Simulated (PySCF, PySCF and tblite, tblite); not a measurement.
**C₇H₁₃+: a path driven as a shift of bonds, and NMR exchange**

How fast is a shift of bonds in C₇H₁₃+ (`C[C+]1CCC[C@@H]1C`), and when do the exchanging lines merge?

Computed with tblite 0.8.0 (tight binding) and PySCF 2.14.0 (DFT, with response routines of our own); each step states its level. Atoms count from 0 throughout.

## 1. The starting structure

20 atoms, charge 1, multiplicity 1; geometry from: force field or distance geometry start.

Bonds of the start (Å): C0–C1 1.49, C0–H7 1.11, C0–H8 1.10, C0–H9 1.12, C1–C2 1.52, C1–C5 1.48, C2–C3 1.53, C2–H10 1.09, C2–H11 1.10, C3–C4 1.51, C3–H12 1.11, C3–H13 1.10, C4–C5 1.51, C4–H14 1.11, C4–H15 1.10, C5–C6 1.51, C5–H16 1.10, C6–H17 1.10, C6–H18 1.13, C6–H19 1.11.

## 2. GFN2-xTB relaxation, start minimum

The job: settings as JSON, then the geometry in Å.

```
{"job": {"xc": "GFN2-xTB", "basis": "xTB", "kind": "relax"}, "charge": 1, "multiplicity": 1}
C     -1.013800     2.026500     0.147900
C     -0.560500     0.611100     0.107100
C     -1.221700    -0.561600     0.803100
C     -0.923000    -1.646500    -0.237500
C      0.572600    -1.435400    -0.346400
C      0.629700     0.057200    -0.575400
C      1.947600     0.530300    -0.002900
H     -1.563600     2.271400     1.075400
H     -0.158900     2.697400    -0.034900
H     -1.700400     2.155800    -0.730900
H     -0.636100    -0.783900     1.694700
H     -2.300400    -0.411100     0.958900
H     -1.396100    -1.332700    -1.187900
H     -1.206300    -2.652800     0.096600
H      1.085700    -1.689000     0.610300
H      1.015800    -2.015800    -1.162800
H      0.583200     0.313900    -1.646100
H      1.956200     1.620200     0.165000
H      2.125700    -0.015000     0.976100
H      2.759200     0.270700    -0.713500
```

Launch:

```bash
$ OMP_NUM_THREADS=1 python ens_run.py task.json out
```

This one command runs the whole study; its stages follow in the order run.

Log:

```text
step      E/eV     max force
  0    -575.38415    2.315
  1    -575.57981    0.826
  2    -575.67903    0.741
  3    -575.73388    0.518
  4    -575.78825    0.445
  5    -575.81785    0.381
  6    -575.85685    0.487
  7    -575.88428    0.393
  8    -575.90184    0.398
  9    -575.91493    0.344
 10    -575.92957    0.309
 11    -575.94541    0.298
 12    -575.95871    0.215
 13    -575.96729    0.185
 14    -575.97372    0.189
 15    -575.98022    0.214
 16    -575.98619    0.200
 17    -575.99092    0.184
 18    -575.99500    0.181
 19    -575.99939    0.195
 20    -576.00447    0.146
 21    -576.00954    0.155
 22    -576.01359    0.124
 23    -576.01677    0.132
 24    -576.01997    0.140
 25    -576.02351    0.154
 26    -576.02697    0.130
 27    -576.03001    0.143
 28    -576.03266    0.122
 29    -576.03529    0.128
 30    -576.03802    0.125
 31    -576.04062    0.119
 32    -576.04302    0.126
 33    -576.04538    0.124
 34    -576.04770    0.138
 35    -576.04971    0.115
 36    -576.05126    0.084
 37    -576.05252    0.068
 38    -576.05361    0.066
 39    -576.05443    0.066
 40    -576.05496    0.052
 41    -576.05534    0.041
 42    -576.05571    0.051
 43    -576.05613    0.044
 44    -576.05659    0.043
 45    -576.05709    0.047
 46    -576.05762    0.054
 47    -576.05829    0.051
 48    -576.05910    0.066
 49    -576.05997    0.063
 50    -576.06083    0.065
 51    -576.06181    0.070
 52    -576.06304    0.078
 53    -576.06432    0.080
 54    -576.06530    0.069
 55    -576.06597    0.062
 56    -576.06668    0.059
 57    -576.06783    0.084
 58    -576.06956    0.113
 59    -576.07150    0.118
 60    -576.07307    0.084
 61    -576.07419    0.098
 62    -576.07524    0.131
 63    -576.07669    0.111
 64    -576.07922    0.089
 65    -576.08006    0.085
 66    -576.08108    0.072
 67    -576.08189    0.064
 68    -576.08259    0.056
 69    -576.08298    0.040
 70    -576.08321    0.025
 71    -576.08333    0.021
 72    -576.08341    0.020
 73    -576.08347    0.019
 74    -576.08354    0.022
 75    -576.08363    0.021
 76    -576.08372    0.018
 77    -576.08379    0.015
 78    -576.08384    0.015
 79    -576.08389    0.013
 80    -576.08394    0.017
 81    -576.08400    0.017
 82    -576.08406    0.015
 83    -576.08413    0.019
 84    -576.08422    0.018
 85    -576.08433    0.027
 86    -576.08446    0.028
 87    -576.08461    0.029
 88    -576.08479    0.035
 89    -576.08497    0.030
 90    -576.08515    0.034
 91    -576.08534    0.029
 92    -576.08556    0.034
 93    -576.08583    0.040
 94    -576.08610    0.034
 95    -576.08631    0.026
 96    -576.08645    0.025
 97    -576.08654    0.022
 98    -576.08664    0.020
 99    -576.08674    0.023
100    -576.08681    0.018
101    -576.08685    0.017
102    -576.08689    0.014
103    -576.08692    0.015
104    -576.08699    0.019
105    -576.08703    0.019
106    -576.08711    0.016
107    -576.08719    0.018
108    -576.08731    0.024
109    -576.08747    0.037
110    -576.08771    0.056
111    -576.08808    0.077
112    -576.08847    0.110
113    -576.08951    0.084
114    -576.09092    0.092
115    -576.09246    0.159
116    -576.09203    0.148
117    -576.09382    0.065
118    -576.09450    0.090
119    -576.09517    0.099
120    -576.09639    0.088
121    -576.09761    0.113
122    -576.09806    0.103
123    -576.09897    0.081
124    -576.09948    0.096
125    -576.10018    0.083
126    -576.10100    0.081
127    -576.10237    0.127
128    -576.10399    0.098
129    -576.10168    0.435
130    -576.10669    0.083
131    -576.10797    0.068
132    -576.09992    0.584
133    -576.11021    0.053
134    -576.11135    0.052
135    -576.10107    0.631
136    -576.11278    0.044
137    -576.11371    0.043
138    -576.10706    0.561
139    -576.11504    0.037
140    -576.11576    0.046
141    -576.11586    0.273
142    -576.11710    0.075
143    -576.11749    0.078
144    -576.11838    0.109
145    -576.11872    0.056
146    -576.11894    0.024
147    -576.11903    0.021
148    -576.11915    0.020
149    -576.11921    0.017
150    -576.11926    0.015
151    -576.11929    0.019
152    -576.11931    0.017
153    -576.11934    0.011
154    -576.11936    0.011
155    -576.11938    0.010
156    -576.11939    0.009
157    -576.11942    0.008
158    -576.11944    0.009
159    -576.11946    0.010
160    -576.11948    0.011
161    -576.11950    0.012
162    -576.11952    0.011
163    -576.11953    0.011
164    -576.11955    0.007
165    -576.11956    0.006
166    -576.11957    0.006
167    -576.11959    0.007
168    -576.11960    0.007
169    -576.11961    0.006
170    -576.11962    0.006
171    -576.11962    0.005
172    -576.11963    0.004
173    -576.11963    0.003
174    -576.11963    0.003
175    -576.11963    0.003
```

The energy fell by 0.735 eV, and the atoms moved 0.62 Å (root mean square).

## 3. Relaxed scan, to the middle

The job: settings as JSON, then the geometry in Å.

```
{"job": {"xc": "GFN2-xTB", "basis": "xTB", "coordinate": [["d", [3, 2], 1], ["d", [3, 1], -1]], "kind": "drive"}, "charge": 1, "multiplicity": 1}
C     -0.786511     1.930315     0.500327
C     -0.570956     0.543341     0.154878
C     -1.471720    -0.544248     0.501618
C     -0.886496    -1.807109    -0.141589
C      0.603968    -1.480881    -0.253131
C      0.607151     0.033187    -0.538000
C      1.927809     0.769419    -0.354265
H     -1.790007     2.133710     0.865678
H     -0.063215     2.203554     1.279559
H     -0.537742     2.594316    -0.330681
H     -1.445309    -0.627266     1.599089
H     -2.520597    -0.340923     0.269046
H     -1.319610    -1.950326    -1.132457
H     -1.077599    -2.702434     0.443186
H      1.117021    -1.670388     0.690713
H      1.103662    -2.050698    -1.031351
H      0.312145     0.145531    -1.600642
H      1.867889     1.800730    -0.690887
H      2.220089     0.758669     0.693169
H      2.704879     0.272178    -0.927297
```

Log:

```text
point  coordinate     E/eV
  0     -0.757     -576.04746
  1     -0.606     -575.76196
  2     -0.392     -575.50594
  3     -0.217     -575.36493
  4     -0.054     -575.20264
```

The highest point is number 4, 19.5 kcal/mol above the first.

## 4. Relaxed scan, from the middle, back

The job: settings as JSON, then the geometry in Å.

```
{"job": {"xc": "GFN2-xTB", "basis": "xTB", "coordinate": [["d", [3, 2], 1], ["d", [3, 1], -1]], "kind": "drive"}, "charge": 1, "multiplicity": 1}
C     -1.339230     1.569030    -0.289247
C     -0.488051     0.448808     0.161675
C     -0.817130    -0.339593     1.284693
C     -0.964132    -1.203836    -0.168296
C      0.461737    -1.317423    -0.734665
C      0.831871     0.161783    -0.526036
C      2.085658     0.446538     0.288276
H     -2.349471     1.524521     0.111370
H     -0.865295     2.478982     0.090195
H     -1.371259     1.659673    -1.373387
H     -0.056763    -0.826666     1.876637
H     -1.754863    -0.165941     1.791997
H     -1.728285    -0.917309    -0.893486
H     -1.342686    -2.132053     0.276060
H      1.086164    -1.993942    -0.153765
H      0.475434    -1.636392    -1.773651
H      0.894537     0.703271    -1.470861
H      2.200029     1.516358     0.443136
H      2.061905    -0.041752     1.258453
H      2.955480     0.088648    -0.255310
```

Log:

```text
point  coordinate     E/eV
  0     -0.201     -575.35011
  1     -0.297     -575.43555
  2     -0.395     -575.51516
  3     -0.506     -575.62013
  4     -0.647     -575.82450
  5     -0.736     -576.01570
  6     -0.798     -576.09260
  7     -0.857     -576.11825
```

## 5. Relaxed scan, from the middle, on

job is that of step 4.

Log:

```text
point  coordinate     E/eV
  0      0.002     -575.13967
  1      0.112     -575.01514
  2      0.222     -574.87675
  3      0.333     -574.72702
  4      0.447     -574.57505
  5      0.565     -574.41737
  6      0.703     -574.27701
  7      0.879     -575.55830
```

The highest point is number 6, 19.9 kcal/mol above the first.

## 6. Nudged elastic band, leg 1

The job: settings as JSON, then the geometry in Å.

```
{"job": {"xc": "GFN2-xTB", "basis": "xTB", "kind": "neb"}, "charge": 1, "multiplicity": 1}
C     -0.792711     1.931207     0.493154
C     -0.574434     0.542950     0.154846
C     -1.465760    -0.546243     0.519846
C     -0.881511    -1.811192    -0.120058
C      0.605823    -1.478277    -0.252347
C      0.598277     0.033710    -0.547826
C      1.917065     0.777668    -0.382432
H     -1.789930     2.130691     0.877234
H     -0.054643     2.217708     1.253461
H     -0.567248     2.589038    -0.349423
H     -1.426923    -0.620574     1.617594
H     -2.518138    -0.349527     0.297377
H     -1.325780    -1.965315    -1.104287
H     -1.060744    -2.702534     0.474433
H      1.131431    -1.658377     0.686426
H      1.098706    -2.051180    -1.032652
H      0.292168     0.137922    -1.608050
H      1.847386     1.807325    -0.722329
H      2.221515     0.772350     0.661600
H      2.690092     0.282117    -0.962352
```

Log:

```text
image   E - E0 / eV
  0       0.0000
  1       0.1798
  2       0.5226
  3       1.8795
  4       0.5093
  5       0.1779
  6       0.0060
```

The highest point is number 3, 43.3 kcal/mol above the first.

## 7. Saddle search, leg 1

The job: settings as JSON, then the geometry in Å.

```
{"job": {"xc": "GFN2-xTB", "basis": "xTB", "kind": "saddle"}, "charge": 1, "multiplicity": 1}
C     -1.501233     1.382001    -0.336695
C     -0.618589     0.304785     0.255294
C     -0.628633     0.175017     1.633466
C     -0.857070    -1.175132    -0.412585
C      0.512166    -1.304287    -1.029152
C      0.804910     0.094085    -0.483726
C      2.024467     0.203199     0.395154
H     -2.518089     1.292612     0.040700
H     -1.132804     2.369565    -0.065550
H     -1.534303     1.322243    -1.421498
H      0.009340    -0.536320     2.136776
H     -1.290139     0.757849     2.257991
H     -1.666506    -1.019947    -1.119707
H     -1.129963    -1.919786     0.326827
H      1.128998    -2.081542    -0.586622
H      0.537125    -1.397948    -2.109326
H      0.810778     0.850368    -1.268520
H      2.031880     1.134488     0.957381
H      2.119835    -0.629611     1.086992
H      2.897828     0.178362    -0.257199
```

Log:

```text
step      E/eV     max force
  0    -574.24010   0.0587
  1    -574.24669   0.0798
  2    -574.25104   0.1114
  3    -574.25641   0.0747
  4    -574.26081   0.1164
  5    -574.26533   0.0710
  6    -574.26888   0.0588
  7    -574.26986   0.0719
  8    -574.27021   0.0073
  9    -574.27024   0.0035
lowest wavenumbers (cm-1): -272.4 93.3 205.0 239.9 269.0 296.0
```

Point group C1; 1 imaginary mode, 272i cm⁻¹, carried by H11, C2, C1. It was not shown to link both ends.

## 8. Saddle search, leg 1

The job: settings as JSON, then the geometry in Å.

```
{"job": {"xc": "GFN2-xTB", "basis": "xTB", "kind": "saddle"}, "charge": 1, "multiplicity": 1}
C     -1.447366     1.409235    -0.355797
C     -0.553403     0.326109     0.213759
C     -0.662434     0.082761     1.591405
C     -0.905173    -1.173119    -0.388133
C      0.484913    -1.305770    -0.947983
C      0.819563     0.132476    -0.488465
C      2.048042     0.259890     0.387974
H     -2.467810     1.331538     0.012641
H     -1.053472     2.378009    -0.051535
H     -1.463299     1.383142    -1.442597
H      0.083723    -0.485622     2.128835
H     -1.548146     0.372800     2.139932
H     -1.703032    -0.977848    -1.098876
H     -1.226000    -1.926701     0.327116
H      1.091845    -2.066615    -0.462463
H      0.524278    -1.450974    -2.024129
H      0.881164     0.823560    -1.329005
H      2.042937     1.217459     0.904720
H      2.119305    -0.537927     1.122797
H      2.934366     0.207598    -0.240197
```

Log:

```text
step      E/eV     max force
  0    -574.27701   0.7957
  1    -574.27658   0.4633
  2    -574.25888   0.2204
  3    -574.24423   0.1713
  4    -574.24362   0.3640
  5    -574.24477   0.1056
  6    -574.24911   0.0624
  7    -574.25291   0.0661
  8    -574.25702   0.0521
  9    -574.26151   0.0807
 10    -574.26561   0.0780
 11    -574.26906   0.0497
 12    -574.26998   0.0571
 13    -574.27023   0.0037
lowest wavenumbers (cm-1): -272.3 92.1 205.1 239.9 269.1 296.0
```

Point group C1; 1 imaginary mode, 272i cm⁻¹, carried by H11, C2, C1. It was not shown to link both ends.

## 9. DFT refinement, start: PBE0-D3(BJ)/def2-SVP

The job: settings as JSON, then the geometry in Å.

```
{"job": {"xc": "PBE0", "basis": "def2-SVP", "kind": "refine"}, "charge": 1, "multiplicity": 1}
C     -0.786511     1.930315     0.500327
C     -0.570956     0.543341     0.154878
C     -1.471720    -0.544248     0.501618
C     -0.886496    -1.807109    -0.141589
C      0.603968    -1.480881    -0.253131
C      0.607151     0.033187    -0.538000
C      1.927809     0.769419    -0.354265
H     -1.790007     2.133710     0.865678
H     -0.063215     2.203554     1.279559
H     -0.537742     2.594316    -0.330681
H     -1.445309    -0.627266     1.599089
H     -2.520597    -0.340923     0.269046
H     -1.319610    -1.950326    -1.132457
H     -1.077599    -2.702434     0.443186
H      1.117021    -1.670388     0.690713
H      1.103662    -2.050698    -1.031351
H      0.312145     0.145531    -1.600642
H      1.867889     1.800730    -0.690887
H      2.220089     0.758669     0.693169
H      2.704879     0.272178    -0.927297
```

Log:

```text
step      E/eV     max force
  0     -7449.81336   0.9304
  1     -7449.89273   0.2488
  2     -7449.90057   0.2607
  3     -7449.89973   0.1918
  4     -7449.90238   0.1657
  5     -7449.90440   0.0630
  6     -7449.90480   0.0364
  7     -7449.90494   0.0329
  8     -7449.90509   0.0218
  9     -7449.90529   0.0253
 10     -7449.90541   0.0081
```

Run time: 3.1 min. Hardware: 1 thread of Arm Neoverse V1, shared host; peak memory 0.78 GiB.

Relaxing gained 0.092 eV and moved the atoms by 0.10 Å on average (rms).

DFT refinement, saddle of leg 1: PBE0-D3(BJ)/def2-SVP:

The job: settings as JSON, then the geometry in Å.

```
{"job": {"xc": "PBE0", "basis": "def2-SVP", "kind": "refine"}, "charge": 1, "multiplicity": 1}
C     -1.505242     1.308528    -0.461286
C     -0.573040     0.362896     0.263149
C     -0.670675     0.308915     1.643226
C     -0.747703    -1.204060    -0.260584
C      0.439725    -1.126669    -1.178796
C      0.827696     0.170558    -0.449706
C      2.012501     0.031829     0.472685
H     -2.525356     1.215680    -0.095850
H     -1.184428     2.335647    -0.295488
H     -1.501927     1.125638    -1.532330
H      0.025346    -0.253851     2.247328
H     -1.479420     0.797980     2.168916
H     -1.736715    -1.245601    -0.706352
H     -0.655276    -1.921821     0.547976
H      1.160836    -1.932256    -1.084678
H      0.187545    -0.982596    -2.225019
H      0.948524     1.019821    -1.123200
H      2.098768     0.895149     1.129744
H      1.966565    -0.870498     1.077516
H      2.912276    -0.035288    -0.137251
```

Log:

```text
step      E/eV     max force
  0     -7447.76971   1.0917
  1     -7447.82278   0.4391
  2     -7447.81429   0.1893
  3     -7447.80121   0.2701
  4     -7447.80091   0.3176
  5     -7447.81082   0.3802
  6     -7447.80872   0.1735
  7     -7447.80831   0.1920
  8     -7447.80922   0.1917
  9     -7447.80981   0.0515
 10     -7447.81044   0.1114
 11     -7447.80984   0.0528
 12     -7447.80992   0.0578
 13     -7447.81006   0.0191
 14     -7447.81006   0.0219
 15     -7447.81005   0.0211
 16     -7447.81005   0.0170
 17     -7447.81006   0.0065
```

Run time: 5.3 min. Hardware: 1 thread of Arm Neoverse V1, shared host; peak memory 0.66 GiB.

Gain 0.040 eV; displacement 0.11 Å root mean square.

## 10. DFT refinement, end: PBE0-D3(BJ)/def2-SVP

The job: settings as JSON, then the geometry in Å.

```
{"job": {"xc": "PBE0", "basis": "def2-SVP", "kind": "refine"}, "charge": 1, "multiplicity": 1}
C     -2.483456     0.915619     0.099881
C     -1.162933     0.365919    -0.118150
C      0.045688     0.815576     0.544257
C     -0.867854    -0.736019    -1.018756
C      0.553244    -1.192019    -0.670189
C      1.221440     0.081483    -0.130711
C      2.381869    -0.191034     0.812531
H     -2.989390     0.287230     0.844899
H     -2.466425     1.927651     0.499542
H     -3.110889     0.852595    -0.789883
H     -0.025818     0.484199     1.593103
H      0.143148     1.902150     0.609933
H     -0.870860    -0.299955    -2.030816
H     -1.629552    -1.518442    -1.047343
H      0.514526    -1.953951     0.109927
H      1.081103    -1.609795    -1.522767
H      1.576857     0.690923    -0.966990
H      2.794544     0.739264     1.193263
H      2.066734    -0.802889     1.654786
H      3.172665    -0.719038     0.287698
```

Log:

```text
step      E/eV     max force
  0     -7449.74962   0.9467
  1     -7449.83075   0.2619
  2     -7449.84211   0.2171
  3     -7449.84265   0.1654
  4     -7449.84455   0.0906
  5     -7449.84508   0.0763
  6     -7449.84538   0.0398
  7     -7449.84457   0.1160
  8     -7449.84551   0.0054
```

It took 2.6 min on 1 thread of Arm Neoverse V1, shared host; peak memory 0.65 GiB.

The energy fell by 0.096 eV, and the atoms moved 0.10 Å (root mean square).

(Part 1 of 2 ends here.)
